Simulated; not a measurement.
# AlSi23HO48 defect cell: relaxing the atoms and phonons

Aim: for AlSi23HO48 defect cell, 2 runs in a chain (relaxing the atoms and phonons).

Computed with an electronic-structure code (DFT PBE, scalar-relativistic, plane waves, PAW, unless a step's input says otherwise).

## (1) Starting point

It takes space group P1 (No. 1, triclinic). The conventional cell has a = 9.832 Å, b = 9.832 Å, c = 10.818 Å, α = 90.00°, β = 90.00°, γ = 120.00°. Around H (site symmetry 1) lie 1 O at 0.97 Å. Around O (site symmetry 1) lie 1 H at 0.97 Å. Si (site symmetry 1) is surrounded by 4 O at 1.61 Å. Al (site symmetry 1) is surrounded by 4 O at 1.61 Å. Around O (site symmetry 1) lie 2 Si at 1.61 Å. Only part of the 73 independent sites is listed.

Coordinates:

```cif
data_structure
_symmetry_space_group_name_H-M 'P 1'
_symmetry_Int_Tables_number 1
_cell_length_a 9.8316
_cell_length_b 9.8316
_cell_length_c 10.8182
_cell_angle_alpha 90.000
_cell_angle_beta 90.000
_cell_angle_gamma 120.000
_cell_volume 905.60
loop_
_atom_site_label
_atom_site_type_symbol
_atom_site_fract_x
_atom_site_fract_y
_atom_site_fract_z
_atom_site_occupancy
H1 H 0.13708 0.01309 0.31983 1
O1 O 0.13400 0.92690 0.27383 1
Si1 Si 0.00000 0.76515 0.33333 1
Al1 Al 0.26515 0.00000 0.16667 1
O2 O 0.86600 0.79290 0.39283 1
O3 O 0.07310 0.20710 0.44050 1
O4 O 0.36600 0.29290 0.39283 1
O5 O 0.20710 0.07310 0.55950 1
O6 O 0.42690 0.13400 0.22617 1
Si2 Si 0.23485 0.23485 0.50000 1
O7 O 0.20710 0.07310 0.05950 1
O8 O 0.92690 0.13400 0.22617 1
O9 O 0.07310 0.70710 0.44050 1
Si3 Si 0.50000 0.26515 0.33333 1
Si4 Si 0.00000 0.26515 0.33333 1
O10 O 0.92690 0.63400 0.22617 1
O11 O 0.29290 0.86600 0.10717 1
O12 O 0.79290 0.86600 0.10717 1
O13 O 0.29290 0.36600 0.10717 1
Si5 Si 0.23485 0.73485 0.50000 1
O14 O 0.36600 0.79290 0.39283 1
O15 O 0.57310 0.20710 0.44050 1
Si6 Si 0.23485 0.23485 0.00000 1
Si7 Si 0.76515 0.00000 0.16667 1
Si8 Si 0.26515 0.00000 0.66667 1
Si9 Si 0.73485 0.73485 0.50000 1
O16 O 0.29290 0.86600 0.60717 1
O17 O 0.13400 0.42690 0.27383 1
O18 O 0.79290 0.86600 0.60717 1
O19 O 0.29290 0.36600 0.60717 1
O20 O 0.63400 0.42690 0.27383 1
Si10 Si 0.26515 0.50000 0.16667 1
O21 O 0.63400 0.92690 0.27383 1
O22 O 0.07310 0.20710 0.94050 1
O23 O 0.86600 0.29290 0.39283 1
Si11 Si 0.23485 0.73485 0.00000 1
Si12 Si 0.76515 0.50000 0.16667 1
Si13 Si 0.73485 0.73485 0.00000 1
O24 O 0.07310 0.70710 0.94050 1
O25 O 0.13400 0.92690 0.77383 1
O26 O 0.57310 0.70710 0.44050 1
O27 O 0.70710 0.57310 0.55950 1
O28 O 0.42690 0.13400 0.72617 1
O29 O 0.70710 0.57310 0.05950 1
Si14 Si 0.76515 0.00000 0.66667 1
O30 O 0.86600 0.79290 0.89283 1
Si15 Si 0.50000 0.76515 0.33333 1
O31 O 0.70710 0.07310 0.55950 1
O32 O 0.92690 0.13400 0.72617 1
O33 O 0.36600 0.29290 0.89283 1
O34 O 0.70710 0.07310 0.05950 1
O35 O 0.20710 0.57310 0.55950 1
O36 O 0.42690 0.63400 0.22617 1
O37 O 0.92690 0.63400 0.72617 1
O38 O 0.20710 0.57310 0.05950 1
Si16 Si 0.73485 0.23485 0.50000 1
O39 O 0.57310 0.20710 0.94050 1
Si17 Si 0.00000 0.76515 0.83333 1
Si18 Si 0.26515 0.50000 0.66667 1
Si19 Si 0.76515 0.50000 0.66667 1
O40 O 0.79290 0.36600 0.10717 1
O41 O 0.36600 0.79290 0.89283 1
Si20 Si 0.50000 0.26515 0.83333 1
Si21 Si 0.73485 0.23485 0.00000 1
Si22 Si 0.00000 0.26515 0.83333 1
O42 O 0.57310 0.70710 0.94050 1
O43 O 0.79290 0.36600 0.60717 1
O44 O 0.13400 0.42690 0.77383 1
O45 O 0.86600 0.29290 0.89283 1
O46 O 0.63400 0.42690 0.77383 1
O47 O 0.63400 0.92690 0.77383 1
O48 O 0.42690 0.63400 0.72617 1
Si23 Si 0.50000 0.76515 0.83333 1
```

## (2) Relaxing the atoms: AlSi23HO48 defect cell, no spin

input.yaml reads:

```yaml
crystal:
  lattice:
    - [9.8316, 0.0, 0.0]
    - [-4.9158, 8.51441536, 0.0]
    - [0.0, 0.0, 10.8182]
  atoms:
    - { symbol: H, position: [0.1370764, 0.01308766, 0.31982853] }
    - { symbol: O, position: [0.134, 0.9269, 0.27383333] }
    - { symbol: Si, position: [0.0, 0.76515, 0.33333333] }
    - { symbol: Al, position: [0.26515, 0.0, 0.16666667] }
    - { symbol: O, position: [0.866, 0.7929, 0.39283333] }
    - { symbol: O, position: [0.0731, 0.2071, 0.4405] }
    - { symbol: O, position: [0.366, 0.2929, 0.39283333] }
    - { symbol: O, position: [0.2071, 0.0731, 0.5595] }
    - { symbol: O, position: [0.4269, 0.134, 0.22616667] }
    - { symbol: Si, position: [0.23485, 0.23485, 0.5] }
    - { symbol: O, position: [0.2071, 0.0731, 0.0595] }
    - { symbol: O, position: [0.9269, 0.134, 0.22616667] }
    - { symbol: O, position: [0.0731, 0.7071, 0.4405] }
    - { symbol: Si, position: [0.5, 0.26515, 0.33333333] }
    - { symbol: Si, position: [0.0, 0.26515, 0.33333333] }
    - { symbol: O, position: [0.9269, 0.634, 0.22616667] }
    - { symbol: O, position: [0.2929, 0.866, 0.10716667] }
    - { symbol: O, position: [0.7929, 0.866, 0.10716667] }
    - { symbol: O, position: [0.2929, 0.366, 0.10716667] }
    - { symbol: Si, position: [0.23485, 0.73485, 0.5] }
    - { symbol: O, position: [0.366, 0.7929, 0.39283333] }
    - { symbol: O, position: [0.5731, 0.2071, 0.4405] }
    - { symbol: Si, position: [0.23485, 0.23485, 0.0] }
    - { symbol: Si, position: [0.76515, 0.0, 0.16666667] }
    - { symbol: Si, position: [0.26515, 0.0, 0.66666667] }
    - { symbol: Si, position: [0.73485, 0.73485, 0.5] }
    - { symbol: O, position: [0.2929, 0.866, 0.60716667] }
    - { symbol: O, position: [0.134, 0.4269, 0.27383333] }
    - { symbol: O, position: [0.7929, 0.866, 0.60716667] }
    - { symbol: O, position: [0.2929, 0.366, 0.60716667] }
    - { symbol: O, position: [0.634, 0.4269, 0.27383333] }
    - { symbol: Si, position: [0.26515, 0.5, 0.16666667] }
    - { symbol: O, position: [0.634, 0.9269, 0.27383333] }
    - { symbol: O, position: [0.0731, 0.2071, 0.9405] }
    - { symbol: O, position: [0.866, 0.2929, 0.39283333] }
    - { symbol: Si, position: [0.23485, 0.73485, 0.0] }
    - { symbol: Si, position: [0.76515, 0.5, 0.16666667] }
    - { symbol: Si, position: [0.73485, 0.73485, 0.0] }
    - { symbol: O, position: [0.0731, 0.7071, 0.9405] }
    - { symbol: O, position: [0.134, 0.9269, 0.77383333] }
    - { symbol: O, position: [0.5731, 0.7071, 0.4405] }
    - { symbol: O, position: [0.7071, 0.5731, 0.5595] }
    - { symbol: O, position: [0.4269, 0.134, 0.72616667] }
    - { symbol: O, position: [0.7071, 0.5731, 0.0595] }
    - { symbol: Si, position: [0.76515, 0.0, 0.66666667] }
    - { symbol: O, position: [0.866, 0.7929, 0.89283333] }
    - { symbol: Si, position: [0.5, 0.76515, 0.33333333] }
    - { symbol: O, position: [0.7071, 0.0731, 0.5595] }
    - { symbol: O, position: [0.9269, 0.134, 0.72616667] }
    - { symbol: O, position: [0.366, 0.2929, 0.89283333] }
    - { symbol: O, position: [0.7071, 0.0731, 0.0595] }
    - { symbol: O, position: [0.2071, 0.5731, 0.5595] }
    - { symbol: O, position: [0.4269, 0.634, 0.22616667] }
    - { symbol: O, position: [0.9269, 0.634, 0.72616667] }
    - { symbol: O, position: [0.2071, 0.5731, 0.0595] }
    - { symbol: Si, position: [0.73485, 0.23485, 0.5] }
    - { symbol: O, position: [0.5731, 0.2071, 0.9405] }
    - { symbol: Si, position: [0.0, 0.76515, 0.83333333] }
    - { symbol: Si, position: [0.26515, 0.5, 0.66666667] }
    - { symbol: Si, position: [0.76515, 0.5, 0.66666667] }
    - { symbol: O, position: [0.7929, 0.366, 0.10716667] }
    - { symbol: O, position: [0.366, 0.7929, 0.89283333] }
    - { symbol: Si, position: [0.5, 0.26515, 0.83333333] }
    - { symbol: Si, position: [0.73485, 0.23485, 0.0] }
    - { symbol: Si, position: [0.0, 0.26515, 0.83333333] }
    - { symbol: O, position: [0.5731, 0.7071, 0.9405] }
    - { symbol: O, position: [0.7929, 0.366, 0.60716667] }
    - { symbol: O, position: [0.134, 0.4269, 0.77383333] }
    - { symbol: O, position: [0.866, 0.2929, 0.89283333] }
    - { symbol: O, position: [0.634, 0.4269, 0.77383333] }
    - { symbol: O, position: [0.634, 0.9269, 0.77383333] }
    - { symbol: O, position: [0.4269, 0.634, 0.72616667] }
    - { symbol: Si, position: [0.5, 0.76515, 0.83333333] }
scf:
  occupations: { method: fixed }
output:
  forces: true
  stress: false
  eigenvalues: true
kpoints:
  mp_grid: { grid: [1, 1, 1] }
hamiltonian:
  xc: pbe
relax:
  f_tol: 0.01
  max_steps: 100
```

The run is started by

```sh
$ dft run input.yaml --threads 8 --pin off --max-ram 16384MiB --backend cpu --events-out ev --progress --plain --runs-dir out
```

Output:

```text
Warning: RAYON_NUM_THREADS=8 ignored (pool sized by the plan → 8); use --threads N
Engine: dft, x86_64-unknown-linux-gnu
Pseudopotentials: kind: paw
Pseudopotential: H, paw, valence charge 1, recommended cutoff 420 eV (normal), H.paw
Pseudopotential: O, paw, valence charge 6, recommended cutoff 420 eV (normal), O.paw
Pseudopotential: Si, paw, valence charge 4, recommended cutoff 420 eV (normal), Si.paw
Pseudopotential: Al, paw, valence charge 3, recommended cutoff 420 eV (normal), Al.paw
Functional definition: PBE
  parameter kappa = 0.804
  parameter beta = 0.06672455060314922
  exchange = pbe_x(kappa = kappa, mu = beta*pi^2/3)
  correlation = pbe_c(beta = beta)
Crystal: 73 atoms, lattice volume = 905.595 Å³
Basis set: ecut = 420 eV, 17821 PW (Γ), exchange–correlation on 144×144×150 points (8 copies of the dense FFT grid, shifted against one another)
Bands: 265, of which v1, the nominal top of the filled ones, is band 192 counted from 1 (191 counted from 0)
Symmetry: 1 space group operations
Space group: P1 (ITA 1), of the structure as read, at distance tolerance 9.7e-5 Å
k-points: 1
Non-local potential: H, projectors of the file, l = 0: 2, l = 1: 1
Non-local potential: O, projectors of the file, l = 0: 2, l = 1: 2, l = 2: 1
Non-local potential: Si, projectors of the file, l = 0: 2, l = 1: 2, l = 2: 2
Non-local potential: Al, projectors of the file, l = 0: 2, l = 1: 2, l = 2: 1
PAW form: soft (Blöchl's): semilocal exchange-correlation on the pseudo side does not see the compensation charge
PAW one-centre angular grid: H, 110 points (default); XC on 64 Gauss nodes
PAW one-centre angular grid: O, 110 points (default); XC on 64 Gauss nodes
PAW one-centre angular grid: Si, 110 points (default); XC on 64 Gauss nodes
PAW one-centre angular grid: Al, 110 points (default); XC on 64 Gauss nodes
Initial density: superposition of atomic densities (neutral atoms: chi_scale 0, normalization atom), corrected by the library's trained network
Initial wavefunctions: pseudopotential atomic-orbital guess
Functional: x = pbe(κ = 0.804, μ = 0.2195149727645171), c = pbe(β = 0.06672455060314922)
SCF iter   1: F=—  HF=-42492.384460 eV  |F-HF|=—  |Δ(HF+E_count)|=         —  Δρ=1.58e-3  dr2=2.96e-2  ethr=1.77e-3  ⟨swp⟩=5.0  Hψ=1050  notcnv=0  defer=71
preconditioner: auto → Resta (q_TF=auto, 2.365 Å⁻¹)  ε∞=3.0  [insulator: Δε(μ)=5.017 eV  Ē_g=17.028 eV  n_scr=212 (ndim 8)  ℏωp=24.2 eV  f_vac=0.111  ε∞_Penn≈3.0]
SCF iter   2: F=—  HF=-42492.390699 eV  |F-HF|=—  |Δ(HF+E_count)|=   6.24e-3  Δρ=7.87e-4  dr2=7.96e-3  ethr=7.70e-6  ⟨swp⟩=3.0  Hψ=500  notcnv=0  defer=71
SCF iter   3: F=—  HF=-42492.392592 eV  |F-HF|=—  |Δ(HF+E_count)|=   1.89e-3  Δρ=3.35e-4  dr2=1.40e-3  ethr=2.07e-6  ⟨swp⟩=3.0  Hψ=394  notcnv=0  defer=71
SCF iter   4: F=—  HF=-42492.391687 eV  |F-HF|=—  |Δ(HF+E_count)|=   9.05e-4  Δρ=1.22e-4  dr2=1.19e-4  ethr=3.64e-7  ⟨swp⟩=2.0  Hψ=459  notcnv=0  defer=71
SCF iter   5: F=—  HF=-42492.391712 eV  |F-HF|=—  |Δ(HF+E_count)|=   2.46e-5  Δρ=5.62e-5  dr2=2.23e-5  ethr=3.09e-8  ⟨swp⟩=2.0  Hψ=391  notcnv=0  defer=71
SCF iter   6: F=-42492.391714 eV  HF=-42492.391714 eV  |F-HF|=9.60e-8  |Δ(HF+E_count)|=   1.69e-6  Δρ=1.70e-5  dr2=1.80e-6  ethr=6.51e-10  ⟨swp⟩=17.0  Hψ=1890  notcnv=0
SCF 1 converged in 6 iterations: F = -42492.391714 eV  dr2 = 1.80e-6
relax step   1: F+E_penalty+E_count = -42492.39171351 eV  Δ(F+E_penalty+E_count) = +0.000e0 eV  max|allowed force component| = 3.960e0 eV/Å  Δτ_max = 0.0000 Å  (6 SCF iters, dr2 threshold 2.50e-6 eV, accepted)
[... 10 lines left out ...]
relax step   2: F+E_penalty+E_count = -42493.49288575 eV  Δ(F+E_penalty+E_count) = -1.101e0 eV  max|allowed force component| = 2.585e0 eV/Å  Δτ_max = 0.0592 Å  (5 SCF iters, dr2 threshold 1.00e-4 eV, accepted)
[... 26 lines left out ...]
relax step   5: F+E_penalty+E_count = -42494.73289011 eV  Δ(F+E_penalty+E_count) = -3.244e-2 eV  max|allowed force component| = 2.893e-1 eV/Å  Δτ_max = 0.1343 Å  (6 SCF iters, dr2 threshold 2.21e-5 eV, accepted)
[... 38 lines left out ...]
[... 126 lines left out ...]
    - { symbol: O, position: [0.3665979190987424, 0.8007716596232385, 0.38874722661603756] }
    - { symbol: O, position: [0.571532357570908, 0.21537929095289116, 0.45251232394591684] }
    - { symbol: Si, position: [0.23672552954284365, 0.23293184681468262, -0.004731273537614437] }
    - { symbol: Si, position: [0.7691093564439585, -0.005322141072688952, 0.16820923094986243] }
    - { symbol: Si, position: [0.2723780745261961, 0.003988915808979364, 0.6699863396000654] }
    - { symbol: Si, position: [0.7231346133305936, 0.7277357593505152, 0.5050700767641316] }
    - { symbol: O, position: [0.3000249183087727, 0.867836967253191, 0.6107223422485951] }
    - { symbol: O, position: [0.1302680861607689, 0.4238446777443778, 0.27172528678212854] }
    - { symbol: O, position: [0.7877878742395457, 0.8609112494514605, 0.6124759496804306] }
    - { symbol: O, position: [0.2988432123189836, 0.3705261374459675, 0.6119550770962227] }
    - { symbol: O, position: [0.6434669917830087, 0.43929786868035275, 0.282270871687883] }
    - { symbol: Si, position: [0.26418792929651463, 0.4916118846684875, 0.16347386189010957] }
    - { symbol: O, position: [0.6378743314482322, 0.9247984514489758, 0.27649624476633816] }
    - { symbol: O, position: [0.07436744898118447, 0.21486715618335525, 0.9404381022642623] }
    - { symbol: O, position: [0.858231178518543, 0.28390780051872766, 0.38640054563610765] }
    - { symbol: Si, position: [0.22951846573909743, 0.7226191487222634, 0.0037896941141995787] }
    - { symbol: Si, position: [0.76700406043367, 0.5002185591167003, 0.16812028954643984] }
    - { symbol: Si, position: [0.7337668300555156, 0.7294843447497336, -0.0022569616721744555] }
    - { symbol: O, position: [0.06712017744842858, 0.6974858779676455, 0.9417903239764672] }
    - { symbol: O, position: [0.14111368606243585, 0.9332933313480791, 0.7786973307837585] }
    - { symbol: O, position: [0.559396301980325, 0.6981986885289427, 0.44542664908954077] }
    - { symbol: O, position: [0.7012496324115736, 0.5653889070569168, 0.5613907795262378] }
    - { symbol: O, position: [0.43761088901346934, 0.1384383221372472, 0.7275114110383496] }
    - { symbol: O, position: [0.7040262284577348, 0.5648368420528747, 0.0563419393530235] }
    - { symbol: Si, position: [0.7650074317543111, 0.0009580005654022851, 0.6700323994070972] }
    - { symbol: O, position: [0.8646768895869605, 0.7917132873472872, 0.8887869635615704] }
    - { symbol: Si, position: [0.4963452705754249, 0.762219420480665, 0.33225385523974027] }
    - { symbol: O, position: [0.7024994210476068, 0.06904199119334409, 0.5603649037963685] }
    - { symbol: O, position: [0.9317099557367311, 0.13777316314347413, 0.7237825726091692] }
    - { symbol: O, position: [0.3720938263960095, 0.30599250270550227, 0.887757964094898] }
    - { symbol: O, position: [0.715683591094299, 0.07368807392065009, 0.061605489816213554] }
    - { symbol: O, position: [0.20543349092191876, 0.5726961814370359, 0.5529153950355828] }
    - { symbol: O, position: [0.4256308738164479, 0.6308135175003058, 0.22370775815596675] }
    - { symbol: O, position: [0.9387282749356762, 0.6430522999164666, 0.7187883938947845] }
    - { symbol: O, position: [0.20250031835899832, 0.5519796923808257, 0.04786059243212554] }
    - { symbol: Si, position: [0.735086063105718, 0.23444675541733373, 0.5017114414829843] }
    - { symbol: O, position: [0.5687879159967493, 0.20457313678892725, 0.9498516844194298] }
    - { symbol: Si, position: [0.00462634273971263, 0.7669757963452338, 0.8336763671643822] }
    - { symbol: Si, position: [0.2663207073434981, 0.5058076214547951, 0.6654619870419822] }
    - { symbol: Si, position: [0.7735330019010771, 0.5014016429525806, 0.6674977059908956] }
    - { symbol: O, position: [0.7996046224672855, 0.3657135173854992, 0.11331592810784248] }
    - { symbol: O, position: [0.3638486898867224, 0.7957641963338417, 0.8954884167612123] }
    - { symbol: Si, position: [0.505718160141624, 0.2693369468093552, 0.8371611966774615] }
    - { symbol: Si, position: [0.7363407667040767, 0.23526388654311733, 0.0033003651464750977] }
    - { symbol: Si, position: [0.0006117464031716036, 0.2712819624818381, 0.8319657812417326] }
    - { symbol: O, position: [0.5693494897733259, 0.7032082761734683, 0.9421620426858603] }
    - { symbol: O, position: [0.8090175143515916, 0.37097721658665084, 0.6070460213752898] }
    - { symbol: O, position: [0.13198684923373533, 0.4365330035182973, 0.7717916414493666] }
    - { symbol: O, position: [0.8619453760320633, 0.2957324932822329, 0.8901634462196268] }
    - { symbol: O, position: [0.6490224016603794, 0.4305846010783936, 0.7808595856955762] }
    - { symbol: O, position: [0.6374148936853448, 0.9351905021882437, 0.7818380718572772] }
    - { symbol: O, position: [0.43025500195673805, 0.6430916596055142, 0.7228008287138636] }
    - { symbol: Si, position: [0.4993448133419747, 0.7688800363221404, 0.8360091578375195] }
```

Run time: 2.2 min. Hardware: 8 threads of Intel Xeon at 2.50GHz (Skylake/Cascade Lake), shared host; peak memory 1.2 GiB.

The steps of the relaxation:

```csv
step,E - E(step 1) (eV/cell),largest force component (eV/Å)
1,0.0000,3.9601
2,-1.1012,2.5846
3,-2.1634,0.7338
4,-2.3087,0.5240
5,-2.3412,0.2893
6,-2.3810,0.2458
7,-2.3898,0.2312
8,-2.4099,0.2545
9,-2.4184,0.2814
10,-2.4230,0.1879
11,-2.4273,0.2636
12,-2.4308,0.0497
13,-2.4310,0.0236
14,-2.4311,0.0133
15,-2.4311,0.0115
16,-2.4312,0.0022
```

Step 1 is the start. Step 15 was tried and not accepted.

(Part 1 of 2 ends here.)
